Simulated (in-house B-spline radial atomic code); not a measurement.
# Rf²⁸⁺: excited configurations in jj coupling

Wanted: excitation energies of Rf²⁸⁺ as differences of total energies (ΔSCF).

The numbers are computed with in-house B-spline radial atomic code version 1 (Dirac-Hartree-Fock, average of configuration, Fermi nucleus, basis-set limit), except any that are marked as measured or tabulated.

**1. The system**

| Item | Value |
| --- | --- |
| element | rutherfordium (Z = 104) |
| charge | +28 |
| electrons | 76 |
| configuration | 1s2 2s2 2p6 3s2 3p6 3d10 4s2 4p6 4d10 4f14 5s2 5p6 5d-4 5d+4 |
| Hamiltonian | Dirac-Coulomb |
| nucleus | Fermi, rms radius 5.953 fm |

In configurations, a minus sign after the shell means j = l − 1/2 and a plus sign j = l + 1/2; the count of electrons follows.

Input settings:

```ini
Z = 104
electrons = 76.0
configuration = 1s2 2s2 2p6 3s2 3p6 3d10 4s2 4p6 4d10 4f14 5s2 5p6 5d-4 5d+4
hamiltonian = dirac
method = hf
spin_polarised = False
nucleus = fermi
rms_radius = 5.953235317554127
mass_number = 267
atomic_mass = 267.121787
speed_of_light = 137.035999084
```

This reference run was done before. Its total energy is -38385.227236 hartree, and its levels are (the highest eight at most):

| orbital | occupation | energy (eV) | <r> (bohr) |
| --- | --- | --- | --- |
| 4d5/2 | 6 | -1939.00 | 0.2984 |
| 4f5/2 | 6 | -1496.75 | 0.2785 |
| 4f7/2 | 8 | -1472.26 | 0.2835 |
| 5s1/2 | 2 | -1278.48 | 0.5122 |
| 5p1/2 | 2 | -1182.97 | 0.5213 |
| 5p3/2 | 4 | -1034.82 | 0.5840 |
| 5d3/2 | 4 | -887.66 | 0.6082 |
| 5d5/2 | 4 | -863.26 | 0.6259 |

**2. 1s2 2s2 2p6 3s2 3p6 3d10 4s2 4p6 4d10 4f14 5s2 5p-1 5p+4 5d-4 5d+4 6s1**

Settings: those of step 1 with these lines changed.

```diff
@@ -2,3 +2,3 @@
 electrons = 76.0
-configuration = 1s2 2s2 2p6 3s2 3p6 3d10 4s2 4p6 4d10 4f14 5s2 5p6 5d-4 5d+4
+configuration = 1s2 2s2 2p6 3s2 3p6 3d10 4s2 4p6 4d10 4f14 5s2 5p-1 5p+4 5d-4 5d+4 6s1
 hamiltonian = dirac
```

Main fields of the result record, rounded:

```text
status: converged
scf [iteration, energy, orbital gradient]:
  - [1, -38226.2935643, 5.46]
  - [2, -38346.9993329, 2.16]
  - [3, -38364.8542092, 0.654]
  - [4, -38366.6386827, 0.213]
  - [5, -38366.8026591, 0.0777]
  - [6, -38366.8311752, 0.00286]
  - [7, -38366.8311907, 0.000214]
  - [8, -38366.8311909, 6.65e-06]
  - [9, -38366.8311909, 1.62e-07]
energy [hartree]: {"total": -38366.8311909, "kinetic": 50943.2765915, "nuclear": -100480.501771, "coulomb": 11720.9523022, "exact_exchange": -550.558313658}
breit [hartree]: {"gaunt": 66.1986, "retardation": -6.838104, "frequency_dependence": -1.82155}
qed [hartree]: {"self_energy": 59.27105, "uehling": -18.23923, "wichmann_kroll": 1.096056}
recoil [hartree]: 0.041742
total_with_corrections [hartree]: -38267.1226325
orbitals [hartree, bohr; first row names the columns]:
  - ["name", "occ", "eps", "<r>"]
  - ["1s1/2", 2.0, -5838.3893, 0.011244]
  - ["2s1/2", 2.0, -1176.9006, 0.046238]
  - ["2p1/2", 2.0, -1140.3921, 0.036683]
  - ["2p3/2", 4.0, -875.89233, 0.048654]
  - ["3s1/2", 2.0, -333.43403, 0.12125]
  - ["3p1/2", 2.0, -316.55774, 0.11304]
  - ["3p3/2", 4.0, -253.1285, 0.13426]
  - ["3d3/2", 4.0, -227.35247, 0.11507]
  - ["3d5/2", 6.0, -215.62365, 0.1211]
  - ["4s1/2", 2.0, -113.25448, 0.26012]
  - ["4p1/2", 2.0, -105.25725, 0.25687]
  - ["4p3/2", 4.0, -87.396374, 0.29468]
  - ["4d3/2", 4.0, -75.012141, 0.28682]
  - ["4d5/2", 6.0, -71.856756, 0.29808]
  - ["4f5/2", 6.0, -55.60228, 0.27804]
  - ["4f7/2", 8.0, -54.710829, 0.28306]
  - ["5s1/2", 2.0, -47.300509, 0.51053]
  - ["5p1/2", 1.0, -43.958237, 0.51915]
  - ["5p3/2", 4.0, -38.374456, 0.58215]
  - ["5d3/2", 4.0, -32.853022, 0.60632]
  - ["5d5/2", 4.0, -32.063725, 0.62266]
  - ["6s1/2", 1.0, -25.032255, 0.88836]
sum_r [bohr^k]: {"-1": 966.5837, "1": 21.32975, "2": 9.963295}
energy_minus_base [hartree]: 18.3960448
energy_minus_base_with_corrections [hartree]: 18.3368613
```

Wall time 1.1 s (1 thread, shared host).

energy_minus_base is the energy less that of the reference run.

**3. Configuration 1s2 2s2 2p6 3s2 3p6 3d10 4s2 4p6 4d10 4f14 5s2 5p6 5d-3 5d+5**

Settings: those of step 2 with these lines changed.

```diff
@@ -2,3 +2,3 @@
 electrons = 76.0
-configuration = 1s2 2s2 2p6 3s2 3p6 3d10 4s2 4p6 4d10 4f14 5s2 5p-1 5p+4 5d-4 5d+4 6s1
+configuration = 1s2 2s2 2p6 3s2 3p6 3d10 4s2 4p6 4d10 4f14 5s2 5p6 5d-3 5d+5
 hamiltonian = dirac
```

Main fields:

```text
status: converged
scf [iteration, energy, orbital gradient]:
  - [1, -38245.4230605, 5.56]
  - [2, -38364.7383817, 2.08]
  - [3, -38382.3988173, 0.658]
  - [4, -38384.1680205, 0.208]
  - [5, -38384.3318653, 0.074]
  - [6, -38384.3600588, 0.00296]
  - [7, -38384.3600751, 0.000258]
  - [8, -38384.3600753, 1.01e-05]
  - [9, -38384.3600753, 2.99e-07]
energy [hartree]: {"total": -38384.3600753, "kinetic": 50969.1388731, "nuclear": -100565.341889, "coulomb": 11765.3686944, "exact_exchange": -553.525754125}
breit [hartree]: {"gaunt": 66.26312, "retardation": -6.845233, "frequency_dependence": -1.819158}
qed [hartree]: {"self_energy": 59.25568, "uehling": -18.23456, "wichmann_kroll": 1.095903}
recoil [hartree]: 0.0416484
total_with_corrections [hartree]: -38284.6026728
orbitals [hartree, bohr; first row names the columns]:
  - ["name", "occ", "eps", "<r>"]
  - ["1s1/2", 2.0, -5837.5686, 0.011244]
  - ["2s1/2", 2.0, -1176.186, 0.04624]
  - ["2p1/2", 2.0, -1139.6842, 0.036682]
  - ["2p3/2", 4.0, -875.19922, 0.048656]
  - ["3s1/2", 2.0, -332.77972, 0.12126]
  - ["3p1/2", 2.0, -315.9332, 0.11303]
  - ["3p3/2", 4.0, -252.48909, 0.13427]
  - ["3d3/2", 4.0, -226.68913, 0.1151]
  - ["3d5/2", 6.0, -214.98909, 0.1211]
  - ["4s1/2", 2.0, -112.66584, 0.26026]
  - ["4p1/2", 2.0, -104.70772, 0.25671]
  - ["4p3/2", 4.0, -86.834384, 0.2949]
  - ["4d3/2", 4.0, -74.425544, 0.28762]
  - ["4d5/2", 6.0, -71.311479, 0.29832]
  - ["4f5/2", 6.0, -55.024828, 0.27846]
  - ["4f7/2", 8.0, -54.145292, 0.28348]
  - ["5s1/2", 2.0, -47.002237, 0.51212]
  - ["5p1/2", 2.0, -43.377205, 0.52088]
  - ["5p3/2", 4.0, -38.106878, 0.58387]
  - ["5d3/2", 3.0, -32.622553, 0.60768]
  - ["5d5/2", 5.0, -31.74966, 0.62569]
sum_r [bohr^k]: {"-1": 967.3993, "1": 21.02117, "2": 9.463576}
energy_minus_base [hartree]: 0.867160333
energy_minus_base_with_corrections [hartree]: 0.856820891
```

Wall time 0.96 s (1 thread, shared host).

**4. Run with 1s2 2s2 2p6 3s2 3p6 3d10 4s2 4p6 4d10 4f14 5s2 5p6 5d-2 5d+6**

Settings: those of step 3 with these lines changed.

```diff
@@ -2,3 +2,3 @@
 electrons = 76.0
-configuration = 1s2 2s2 2p6 3s2 3p6 3d10 4s2 4p6 4d10 4f14 5s2 5p6 5d-3 5d+5
+configuration = 1s2 2s2 2p6 3s2 3p6 3d10 4s2 4p6 4d10 4f14 5s2 5p6 5d-2 5d+6
 hamiltonian = dirac
```

Main fields:

```text
status: converged
scf [iteration, energy, orbital gradient]:
  - [1, -38244.6116604, 5.09]
  - [2, -38364.0666671, 1.98]
  - [3, -38381.5609029, 0.625]
  - [4, -38383.3237584, 0.206]
  - [5, -38383.4887427, 0.0706]
  - [6, -38383.5167282, 0.00299]
  - [7, -38383.5167465, 0.000283]
  - [8, -38383.5167467, 9.74e-06]
  - [9, -38383.5167467, 2.03e-07]
energy [hartree]: {"total": -38383.5167467, "kinetic": 50966.5508811, "nuclear": -100559.414386, "coulomb": 11763.314255, "exact_exchange": -553.967496468}
breit [hartree]: {"gaunt": 66.25213, "retardation": -6.845275, "frequency_dependence": -1.819859}
qed [hartree]: {"self_energy": 59.25778, "uehling": -18.23466, "wichmann_kroll": 1.095909}
recoil [hartree]: 0.0416471
total_with_corrections [hartree]: -38283.7690721
orbitals [hartree, bohr; first row names the columns]:
  - ["name", "occ", "eps", "<r>"]
  - ["1s1/2", 2.0, -5837.6267, 0.011244]
  - ["2s1/2", 2.0, -1176.2357, 0.046239]
  - ["2p1/2", 2.0, -1139.7195, 0.036681]
  - ["2p3/2", 4.0, -875.26004, 0.048656]
  - ["3s1/2", 2.0, -332.81765, 0.12126]
  - ["3p1/2", 2.0, -315.96604, 0.11303]
  - ["3p3/2", 4.0, -252.52956, 0.13427]
  - ["3d3/2", 4.0, -226.70603, 0.11511]
  - ["3d5/2", 6.0, -215.03987, 0.12109]
  - ["4s1/2", 2.0, -112.69991, 0.26025]
  - ["4p1/2", 2.0, -104.72137, 0.25674]
  - ["4p3/2", 4.0, -86.873025, 0.29487]
  - ["4d3/2", 4.0, -74.422943, 0.28765]
  - ["4d5/2", 6.0, -71.366054, 0.29788]
  - ["4f5/2", 6.0, -55.044678, 0.27839]
  - ["4f7/2", 8.0, -54.185912, 0.28349]
  - ["5s1/2", 2.0, -47.02114, 0.51205]
  - ["5p1/2", 2.0, -43.280783, 0.52043]
  - ["5p3/2", 4.0, -38.184793, 0.58375]
  - ["5d3/2", 2.0, -32.623873, 0.60753]
  - ["5d5/2", 6.0, -31.774685, 0.62584]
sum_r [bohr^k]: {"-1": 967.3423, "1": 21.03531, "2": 9.483466}
energy_minus_base [hartree]: 1.71048896
energy_minus_base_with_corrections [hartree]: 1.69042163
```

It took 0.93 s on 1 thread, shared host.

**5. All configurations in order**

| net move | configuration | energy above the reference (eV) | with Breit, QED, recoil (eV) | largest <r> (bohr) |
| --- | --- | --- | --- | --- |
| 5d3/2 → 5d5/2 | 1s2 2s2 2p6 3s2 3p6 3d10 4s2 4p6 4d10 4f14 5s2 5p6 5d-3 5d+5 | 23.597 | 23.315 | 0.626 |
| 2×5d3/2 → 2×5d5/2 | 1s2 2s2 2p6 3s2 3p6 3d10 4s2 4p6 4d10 4f14 5s2 5p6 5d-2 5d+6 | 46.545 | 45.999 | 0.626 |
| 5p1/2 → 6s | 1s2 2s2 2p6 3s2 3p6 3d10 4s2 4p6 4d10 4f14 5s2 5p-1 5p+4 5d-4 5d+4 6s1 | 500.58 | 498.97 | 0.888 |

**Reading.** At the bottom stands 5d3/2 → 5d5/2 (23.597 eV), at the top 5p1/2 → 6s (500.58 eV). These are averages over configurations, without correlation, not spectroscopic levels.
